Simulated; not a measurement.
# FePt2: further runs on a relaxed guess, part 3 of 3

Aim: for this structure of FePt2, compute bands, density of states and charges, tighten the relaxation and test it by its phonons.

DFT PBE, scalar-relativistic, plane waves, PAW.

## 7. Diagnosis

Nothing was computed: the input was turned down at the start. The line that matters: «inconsistent input (hamiltonian.hubbard.sites[].l, hamiltonian.hubbard.sites[].shell): hamiltonian.hubbard: the Pt pseudopotential carries no l=3 pseudo-atomic shell — pick an l its table provides»

Look at the input: hamiltonian.hubbard.sites is [{species: Pt, l: f, u_eff: 4.0}]. U was placed on a shell that is absent, full or empty, where it has nothing to correct.

Remedy: delete hamiltonian.hubbard.sites.

## 8. Phonon dispersion

File input.yaml:

```yaml
crystal:
  lattice:
    - [4.7871333714, 0.0, 0.0]
    - [-2.3935666857, 4.1457791109, 0.0]
    - [0.0, 0.0, 4.4467927822]
  atoms:
    - { symbol: Fe, position: [0.6666666667, 0.3333333333, 0.5], spin: 3.44 }
    - { symbol: Fe, position: [0.3333333333, 0.6666666667, 0.5], spin: 3.44 }
    - { symbol: Pt, position: [0.6595612621, 0.0, 0.0], spin: 0.4 }
    - { symbol: Pt, position: [0.3404387379, 0.3404387379, 0.0], spin: 0.4 }
    - { symbol: Pt, position: [0.0, 0.6595612621, 0.0], spin: 0.4 }
    - { symbol: Pt, position: [0.0, 0.0, 0.5], spin: 0.46 }
basis:
  ecutwfc: 420
kpoints:
  mp_grid: { grid: [12, 12, 8] }
hamiltonian:
  xc: pbe
scf:
  occupations: { method: gaussian, width: 0.2 }
output:
  eigenvalues: true
  populations: true
magnetization:
  spin_polarized: true
phonons:
  method: dfpt
  eigenvectors: true
  qmesh: [2, 2, 2]
  temperatures: { t_max: 1000, t_step: 100 }
  qpath:
    path:
      - [[0.0, 0.0, 0.0], [0.5, 0.0, 0.0], [0.33333333, 0.33333333, 0.0], [0.0, 0.0, 0.0], [0.0, 0.0, 0.5], [0.5, 0.0, 0.5], [0.33333333, 0.33333333, 0.5], [0.0, 0.0, 0.5]]
      - [[0.5, 0.0, 0.5], [0.5, 0.0, 0.0]]
      - [[0.33333333, 0.33333333, 0.5], [0.33333333, 0.33333333, 0.0]]
    npoints: 8
```

The run is started by

```bash
$ dft run input.yaml --threads 4 --pin off --max-ram 8192MiB --backend cpu --events-out ev --progress --plain --runs-dir out
```

What it wrote:

```text
Warning: phonons: the dynamical matrix that this run interpolates holds no multipole term above the dipole-dipole one, and a site of this crystal is no centre of inversion, so its interpolated transverse optical and acoustic branches and sound speeds can stay off near Gamma, and the density of states and the thermodynamics with them. What a run solves at a wave vector of phonons.qpoints, Gamma apart, where the deck admits one, is free of this, and under fd what a larger phonons.supercell samples
Warning: RAYON_NUM_THREADS=4 ignored (pool sized by the plan → 4); use --threads N
Engine: dft, x86_64-unknown-linux-gnu
Pseudopotentials: kind: paw
Pseudopotential: Fe, paw, valence charge 16, recommended cutoff 420 eV (normal), Fe.paw
Pseudopotential: Pt, paw, valence charge 18, recommended cutoff 420 eV (normal), Pt.paw
Functional definition: PBE
  parameter kappa = 0.804
  parameter beta = 0.06672455060314922
  exchange = pbe_x(kappa = kappa, mu = beta*pi^2/3)
  correlation = pbe_c(beta = beta)
Crystal: 6 atoms, lattice volume = 88.253 Å³
Basis set: ecut = 420 eV, 1701 PW (Γ), exchange–correlation on 64×64×60 points (8 copies of the dense FFT grid, shifted against one another)
Bands: 68, of which v1, the nominal top of the filled ones, is band 52 counted from 1 (51 counted from 0)
Symmetry: 12 space group operations
Space group: P-62m (ITA 189), of the structure as read, at distance tolerance 4.5e-5 Å
Magnetic group: BNS 189.221 (UNI 1451), of the structure as read, at distance tolerance 4.5e-5 Å
k-points: 95 of 1152 (time reversal used)
Non-local potential: Fe, projectors of the file, l = 0: 3, l = 1: 2, l = 2: 3, l = 3: 1
Non-local potential: Pt, projectors of the file, l = 0: 3, l = 1: 2, l = 2: 2, l = 3: 1
PAW form: soft (Blöchl's): semilocal exchange-correlation on the pseudo side does not see the compensation charge
PAW one-centre angular grid: Fe, 590 points (default); XC on 64 Gauss nodes
PAW one-centre angular grid: Pt, 590 points (default); XC on 64 Gauss nodes
Initial density: superposition of atomic densities (chi_scale 0.1, normalization cell)
Starting moments: Σ|m| = 8.54 μB on 6 of 6 sites
Initial wavefunctions: pseudopotential atomic-orbital guess
Functional: x = pbe(κ = 0.804, μ = 0.2195149727645171), c = pbe(β = 0.06672455060314922)
SCF 1 converged in 11 iterations: F = -59053.980956 eV  dr2 = 3.02e-8
a single point of the input's cell can leave the moments in the input for a lower state (scf.lower_state_search): this run first made a single point of its cell. This run's own SCFs start from the density of the state that the single point found, with the moments in the input. The single point stayed on the moments in the input.
Initial density: read from a saved state, or passed on in memory by an earlier SCF of this step, an earlier step, the calling program or the single point that the run made first
Stability of the state it starts from, as read at its close in the collinear treatment: not read negative (Ritz values of 1 − χ₀K, real part plus size of imaginary part, from 0.80 to 1.1, by its mixing steps under the symmetry group of the SCF that read it); its run was given moments
Starting moments: Σ|m| = 8.54 μB on 6 of 6 sites; this step starts from the density that it was given
iter 1 solved again at ethr=1.96e-8 eV; its pass at ethr=3.10e-3 eV (dr2=2.04e-5 eV) is discarded
SCF iter   1: F=—  HF=-59053.980954 eV  |F-HF|=—  |Δ(HF+E_count)|=         —  Δρ=7.25e-7 (↑5.36e-7 ↓7.25e-7)  dr2=1.11e-9  dr2_m=4.21e-11  M=7.631 μB ∫|m|=8.050 μB  β_m=0.65  ethr=1.96e-8  ⟨swp⟩=3.5  Hψ=78927  notcnv=0
eigensolver tolerance schedule: the retry pair's looser diagonalisation over-reported the residual by 18357.25 of it (diagonalisation noise at 0.13 of the residual, at the tolerance the schedule requests for it); recorded, not acted on — ethr = c·dr2/N_el stays at c = 1.0e-1
preconditioner: auto → none  [metal: Δε(μ)=0.010 eV  Ē_g=9.162 eV  σ=0.200 eV  W_gap=0.03  n_scr=8 (ndim 8)  ℏωp=29.6 eV  f_vac=0.000  D(μ)=4.09/eV (n_scr^D=28)]
SCF iter   2: F=—  HF=-59053.980956 eV  |F-HF|=—  |Δ(HF+E_count)|=   1.25e-6  Δρ=3.66e-7 (↑3.66e-7 ↓3.63e-7)  dr2=2.84e-10  dr2_m=4.36e-11  M=7.631 μB ∫|m|=8.050 μB  β_m=0.45  ethr=1.07e-12  ⟨swp⟩=3.0  Hψ=29143  notcnv=0
SCF iter   3: F=—  HF=-59053.980956 eV  |F-HF|=—  |Δ(HF+E_count)|=  1.16e-10  Δρ=2.36e-7 (↑1.62e-7 ↓2.36e-7)  dr2=4.26e-11  dr2_m=1.91e-11  M=7.631 μB ∫|m|=8.050 μB  β_m=0.61  ethr=1.00e-12  ⟨swp⟩=2.0  Hψ=14086  notcnv=0
SCF iter   4: F=—  HF=-59053.980956 eV  |F-HF|=—  |Δ(HF+E_count)|=  2.33e-10  Δρ=1.66e-7 (↑1.66e-7 ↓9.90e-8)  dr2=4.83e-11  dr2_m=3.76e-12  M=7.631 μB ∫|m|=8.050 μB  β_m=0.59  ethr=1.00e-12  ⟨swp⟩=1.0  Hψ=12936  notcnv=0
SCF iter   5: F=—  HF=-59053.980956 eV  |F-HF|=—  |Δ(HF+E_count)|=  8.73e-11  Δρ=6.18e-8 (↑6.18e-8 ↓5.95e-8)  dr2=8.64e-12  dr2_m=5.92e-13  M=7.631 μB ∫|m|=8.050 μB  β_m=0.56  ethr=1.00e-12  ⟨swp⟩=1.0  Hψ=12920  notcnv=0
SCF iter   6: F=—  HF=-59053.980956 eV  |F-HF|=—  |Δ(HF+E_count)|=  1.46e-11  Δρ=2.98e-8 (↑1.82e-8 ↓2.98e-8)  dr2=1.11e-12  dr2_m=2.08e-13  M=7.631 μB ∫|m|=8.050 μB  β_m=0.73  ethr=1.00e-12  ⟨swp⟩=1.0  Hψ=12920  notcnv=0
SCF iter   7: F=—  HF=-59053.980956 eV  |F-HF|=—  |Δ(HF+E_count)|=    0.00e0  Δρ=2.19e-8 (↑1.58e-8 ↓2.19e-8)  dr2=1.66e-12  dr2_m=4.67e-14  M=7.631 μB ∫|m|=8.050 μB  β_m=0.64  ethr=1.00e-12  ⟨swp⟩=1.0  Hψ=12920  notcnv=0
SCF iter   8: F=-59053.980956 eV  HF=-59053.980956 eV  |F-HF|=1.46e-11  |Δ(HF+E_count)|=  1.46e-11  Δρ=3.28e-8 (↑1.05e-8 ↓3.28e-8)  dr2=2.03e-12  dr2_m=1.12e-13  M=7.631 μB ∫|m|=8.050 μB  ethr=1.00e-12  ⟨swp⟩=3.3  Hψ=42815  notcnv=0
SCF 2 converged in 8 iterations: F = -59053.980956 eV  dr2 = 2.03e-12
iter 1 solved again at ethr=2.04e-8 eV; its pass at ethr=3.10e-3 eV (dr2=2.12e-5 eV) is discarded
SCF iter   1: F=—  HF=-59053.980957 eV  |F-HF|=—  |Δ(HF+E_count)|=         —  Δρ=6.83e-7 (↑4.21e-7 ↓6.83e-7)  dr2=9.95e-10  dr2_m=3.39e-11  M=7.631 μB ∫|m|=8.050 μB  β_m=0.30  ethr=2.04e-8  ⟨swp⟩=3.4  Hψ=78616  notcnv=0
eigensolver tolerance schedule: the retry pair's looser diagonalisation over-reported the residual by 21312.77 of it (diagonalisation noise at 0.16 of the residual, at the tolerance the schedule requests for it); recorded, not acted on — ethr = c·dr2/N_el stays at c = 1.0e-1
preconditioner: auto → Kerker (q_TF=auto, 2.804 Å⁻¹)  [metal: Δε(μ)=0.010 eV  Ē_g=9.162 eV  σ=0.200 eV  W_gap=0.03  n_scr=26 (ndim 8)  ℏωp=29.6 eV  f_vac=0.000  D(μ)=4.09/eV (n_scr^D=28)]
spin=Collinear: Kerker preconditioning applied to the charge; magnetization (m = ρ↑ − ρ↓) channel mixes plain (no charge-response kernel on spin).
SCF iter   2: F=—  HF=-59053.980956 eV  |F-HF|=—  |Δ(HF+E_count)|=   1.83e-6  Δρ=2.65e-7 (↑2.48e-7 ↓2.65e-7)  dr2=1.98e-10  dr2_m=1.77e-12  M=7.631 μB ∫|m|=8.050 μB  β_m=0.25  ethr=1.00e-12  ⟨swp⟩=3.0  Hψ=29582  notcnv=0
SCF iter   3: F=—  HF=-59053.980956 eV  |F-HF|=—  |Δ(HF+E_count)|=  1.46e-11  Δρ=1.73e-7 (↑1.52e-7 ↓1.73e-7)  dr2=9.96e-11  dr2_m=1.79e-12  M=7.631 μB ∫|m|=8.050 μB  β_m=0.30  ethr=1.00e-12  ⟨swp⟩=1.0  Hψ=12920  notcnv=0
SCF iter   4: F=—  HF=-59053.980956 eV  |F-HF|=—  |Δ(HF+E_count)|=  1.46e-11  Δρ=1.41e-7 (↑1.16e-7 ↓1.41e-7)  dr2=5.37e-11  dr2_m=8.86e-13  M=7.631 μB ∫|m|=8.050 μB  β_m=0.33  ethr=1.00e-12  ⟨swp⟩=1.0  Hψ=12920  notcnv=0
SCF iter   5: F=—  HF=-59053.980956 eV  |F-HF|=—  |Δ(HF+E_count)|=  7.28e-12  Δρ=8.95e-8 (↑5.90e-8 ↓8.95e-8)  dr2=1.75e-11  dr2_m=5.16e-13  M=7.631 μB ∫|m|=8.050 μB  β_m=0.67  ethr=1.00e-12  ⟨swp⟩=1.0  Hψ=12920  notcnv=0
SCF iter   6: F=—  HF=-59053.980956 eV  |F-HF|=—  |Δ(HF+E_count)|=  2.18e-11  Δρ=7.66e-8 (↑4.80e-8 ↓7.66e-8)  dr2=1.19e-11  dr2_m=3.93e-13  M=7.631 μB ∫|m|=8.050 μB  β_m=0.51  ethr=1.00e-12  ⟨swp⟩=2.7  Hψ=19605  notcnv=0
SCF iter   7: F=-59053.980956 eV  HF=-59053.980956 eV  |F-HF|=1.46e-11  |Δ(HF+E_count)|=  2.18e-11  Δρ=5.96e-8 (↑3.62e-8 ↓5.96e-8)  dr2=7.36e-12  dr2_m=2.68e-13  M=7.631 μB ∫|m|=8.050 μB  ethr=1.00e-12  ⟨swp⟩=2.0  Hψ=22802  notcnv=0
SCF 3 converged in 7 iterations: F = -59053.980956 eV  dr2 = 7.36e-12
phonons: the bands overlap, so this run is a metal and interpolates without the dipole-dipole term. If the crystal is really an insulator or semiconductor, its LO-TO splitting is missing
NSCF: frozen V_eff on 95 k-points
WARN: eigensolver did not converge (σ=↑ k=89): 1 band(s) unlocked after 20 sweeps at ethr=2.85e-12 eV (storage-precision floor; scheduled 1.00e-12 eV) (lowest unlocked band 67, counted from 0; max residual 1.65e-5 eV among the unlocked bands, 1.65e-5 eV over every band; other slots of this pass that fall short are told together in one closing line; warning suppressed until the next SCF loop or pass starts)
WARN: eigensolver did not converge in 4 slots of this pass, the one above among them; of largest residual over every band (σ=↑ k=89): 1 band(s) unlocked (lowest unlocked band 67, counted from 0; max residual 1.65e-5 eV among the unlocked bands, 1.65e-5 eV over every band); of lowest unlocked band (σ=↑ k=89): band 67
NSCF: frozen V_eff on 370 k-points
DFPT response loops at q = (0, 0, 0) (fractional): preconditioner auto → Kerker (q_TF=auto, 2.804 Å⁻¹) (partly filled bands, converged f_vac=0.000); β = 1.00, the filter's whole step (`scf.mixing.beta` (0.30) is not read by the response loops under this deck's `scf.mixing.preconditioner`; to damp them name `kerker` or `kerker_dos`, under which they read `scf.mixing.beta`, and type it under 1.00, their step now; both keys bind the ground state too); Broyden in place of MSR1
the response loops of the zone centre start from zero, take more passes and end by a threshold: the memory limit or budget leaves too little room for the subspace of the ground state's own states beside the solves, or none could be made (phonons.method)
NSCF: frozen V_eff on 740 k-points
DFPT response loops at q = (0, 0, -0.5) (fractional): mixed as the last ones told, above
phonons.qmesh, q = [0.0000, 0.0000, -0.5000]: its response loops start from zero, take more passes and end by a threshold: the memory limit or budget leaves too little room for the subspace of the ground state's own states beside the solves, or none could be made (phonons.method)
```

Wall time 76 min (4 threads of Intel Xeon at 2.50GHz (Skylake/Cascade Lake), shared host).

Time ran out before the run ended; nothing from it is used below.

## 9. Zone-centre modes

Edit input.yaml of step 8 so:

```diff
@@ -28,9 +28 @@
   eigenvectors: true
-  qmesh: [2, 2, 2]
-  temperatures: { t_max: 1000, t_step: 100 }
-  qpath:
-    path:
-      - [[0.0, 0.0, 0.0], [0.5, 0.0, 0.0], [0.33333333, 0.33333333, 0.0], [0.0, 0.0, 0.0], [0.0, 0.0, 0.5], [0.5, 0.0, 0.5], [0.33333333, 0.33333333, 0.5], [0.0, 0.0, 0.5]]
-      - [[0.5, 0.0, 0.5], [0.5, 0.0, 0.0]]
-      - [[0.33333333, 0.33333333, 0.5], [0.33333333, 0.33333333, 0.0]]
-    npoints: 8
```

The run is started by

```bash
$ dft run input.yaml --threads 4 --pin off --max-ram 8192MiB --backend cpu --events-out ev --progress --plain --runs-dir out
```

What it wrote:

```text
Warning: RAYON_NUM_THREADS=4 ignored (pool sized by the plan → 4); use --threads N
zone centre: on kpoints.mp_grid the ground state, and the responses unless they are solved on pairs of k-points, stand on 370 of the mesh's 1152 k-points, reduced under 2 symmetry operations, with k and −k counted as one. Each operation leaves every solved displacement unchanged or reverses it
[... 9 set-up lines as earlier in the session ...]
Crystal: 6 atoms, lattice volume = 88.253 Å³
Basis set: ecut = 420 eV, 1701 PW (Γ), exchange–correlation on 64×64×60 points (8 copies of the dense FFT grid, shifted against one another)
Bands: 68, of which v1, the nominal top of the filled ones, is band 52 counted from 1 (51 counted from 0)
[... 2 set-up lines as earlier in the session ...]
Magnetic group: BNS 189.221 (UNI 1451), of the structure as read, at distance tolerance 4.5e-5 Å
k-points: 95 of 1152 (time reversal used)
[... 6 set-up lines as earlier in the session ...]
Starting moments: Σ|m| = 8.54 μB on 6 of 6 sites
[... 2 set-up lines as earlier in the session ...]
SCF 1 converged in 11 iterations: F = -59053.980956 eV  dr2 = 3.02e-8
a single point of the input's cell can leave the moments in the input for a lower state (scf.lower_state_search): this run first made a single point of its cell. This run's own SCFs start from the density of the state that the single point found, with the moments in the input. The single point stayed on the moments in the input.
k-points: 370 of 1152 (irreducible under 2 space group operations, time reversal used)
[... 1 set-up line as earlier in the session ...]
Stability of the state it starts from, as read at its close in the collinear treatment: not read negative (Ritz values of 1 − χ₀K, real part plus size of imaginary part, from 0.80 to 1.1, by its mixing steps under the symmetry group of the SCF that read it); its run was given moments
Starting moments: Σ|m| = 8.54 μB on 6 of 6 sites; this step starts from the density that it was given
iter 1 solved again at ethr=1.95e-8 eV; its pass at ethr=3.10e-3 eV (dr2=2.03e-5 eV) is discarded
SCF iter   1: F=—  HF=-59053.980956 eV  |F-HF|=—  |Δ(HF+E_count)|=         —  Δρ=7.60e-7 (↑5.50e-7 ↓7.60e-7)  dr2=1.32e-9  dr2_m=4.11e-11  M=7.631 μB ∫|m|=8.050 μB  β_m=0.65  ethr=1.95e-8  ⟨swp⟩=3.5  Hψ=306642  notcnv=0
eigensolver tolerance schedule: the retry pair's looser diagonalisation over-reported the residual by 15420.14 of it (diagonalisation noise at 0.11 of the residual, at the tolerance the schedule requests for it); recorded, not acted on — ethr = c·dr2/N_el stays at c = 1.0e-1
preconditioner: auto → none  [metal: Δε(μ)=0.010 eV  Ē_g=9.162 eV  σ=0.200 eV  W_gap=0.03  n_scr=8 (ndim 8)  ℏωp=29.6 eV  f_vac=0.000  D(μ)=4.09/eV (n_scr^D=28)]
SCF iter   2: F=—  HF=-59053.980956 eV  |F-HF|=—  |Δ(HF+E_count)|=   1.41e-7  Δρ=5.15e-7 (↑5.15e-7 ↓3.47e-7)  dr2=5.12e-10  dr2_m=4.82e-11  M=7.631 μB ∫|m|=8.050 μB  β_m=0.42  ethr=1.27e-12  ⟨swp⟩=3.0  Hψ=112634  notcnv=0
SCF iter   3: F=—  HF=-59053.980956 eV  |F-HF|=—  |Δ(HF+E_count)|=    0.00e0  Δρ=2.65e-7 (↑1.60e-7 ↓2.65e-7)  dr2=6.50e-11  dr2_m=1.83e-11  M=7.631 μB ∫|m|=8.050 μB  β_m=0.54  ethr=1.00e-12  ⟨swp⟩=2.3  Hψ=64514  notcnv=0
SCF iter   4: F=—  HF=-59053.980956 eV  |F-HF|=—  |Δ(HF+E_count)|=  2.55e-10  Δρ=2.06e-7 (↑2.06e-7 ↓1.13e-7)  dr2=4.67e-11  dr2_m=6.44e-12  M=7.631 μB ∫|m|=8.050 μB  β_m=0.54  ethr=1.00e-12  ⟨swp⟩=1.2  Hψ=50842  notcnv=0
SCF iter   5: F=—  HF=-59053.980956 eV  |F-HF|=—  |Δ(HF+E_count)|=  6.55e-11  Δρ=5.68e-8 (↑3.23e-8 ↓5.68e-8)  dr2=5.46e-12  dr2_m=6.75e-13  M=7.631 μB ∫|m|=8.050 μB  β_m=0.58  ethr=1.00e-12  ⟨swp⟩=1.0  Hψ=50320  notcnv=0
SCF iter   6: F=—  HF=-59053.980956 eV  |F-HF|=—  |Δ(HF+E_count)|=  5.82e-11  Δρ=3.36e-8 (↑1.95e-8 ↓3.36e-8)  dr2=1.54e-12  dr2_m=2.84e-13  M=7.631 μB ∫|m|=8.050 μB  β_m=0.79  ethr=1.00e-12  ⟨swp⟩=1.0  Hψ=50320  notcnv=0
SCF iter   7: F=—  HF=-59053.980956 eV  |F-HF|=—  |Δ(HF+E_count)|=  2.91e-11  Δρ=1.85e-8 (↑1.85e-8 ↓1.82e-8)  dr2=1.35e-12  dr2_m=4.74e-14  M=7.631 μB ∫|m|=8.050 μB  β_m=0.68  ethr=1.00e-12  ⟨swp⟩=1.0  Hψ=50320  notcnv=0
SCF iter   8: F=-59053.980956 eV  HF=-59053.980956 eV  |F-HF|=1.46e-11  |Δ(HF+E_count)|=  1.46e-11  Δρ=2.63e-8 (↑1.03e-8 ↓2.63e-8)  dr2=1.38e-12  dr2_m=6.26e-14  M=7.631 μB ∫|m|=8.050 μB  ethr=1.00e-12  ⟨swp⟩=3.3  Hψ=166555  notcnv=0
SCF 2 converged in 8 iterations: F = -59053.980956 eV  dr2 = 1.38e-12
DFPT response loops at Γ: preconditioner auto → Kerker (q_TF=auto, 2.804 Å⁻¹) (partly filled bands, converged f_vac=0.000); β = 1.00, the filter's whole step (`scf.mixing.beta` (0.30) is not read by the response loops under this deck's `scf.mixing.preconditioner`; to damp them name `kerker` or `kerker_dos`, under which they read `scf.mixing.beta`, and type it under 1.00, their step now; both keys bind the ground state too); Broyden in place of MSR1
the response loops of the zone centre start from zero, take more passes and end by a threshold: the memory limit or budget leaves too little room for the subspace of the ground state's own states beside the solves, or none could be made (phonons.method)
```

Wall time 25 min (4 threads of Intel Xeon at 2.50GHz (Skylake/Cascade Lake), shared host).

The run hit its time limit, so its numbers aren't used.

## 10. Summary of results

This closing draws on all 3 parts.

| quantity | value |
| --- | --- |
| gap | none (metal) |
| states at the Fermi level | 2.71 per eV per cell |
| Bader charges | Fe +0.71, Pt -0.46 to -0.32 e |

In words: It comes out metallic. Of the projected weight within 0.25 eV of the Fermi level, the largest part is Pt 5d (47 %) and Fe 3d (46 %). Bader charges go up to 0.7 e. These runs have no spin-orbit coupling; with Pt it would split and shift bands. Other magnetic orders were not searched.
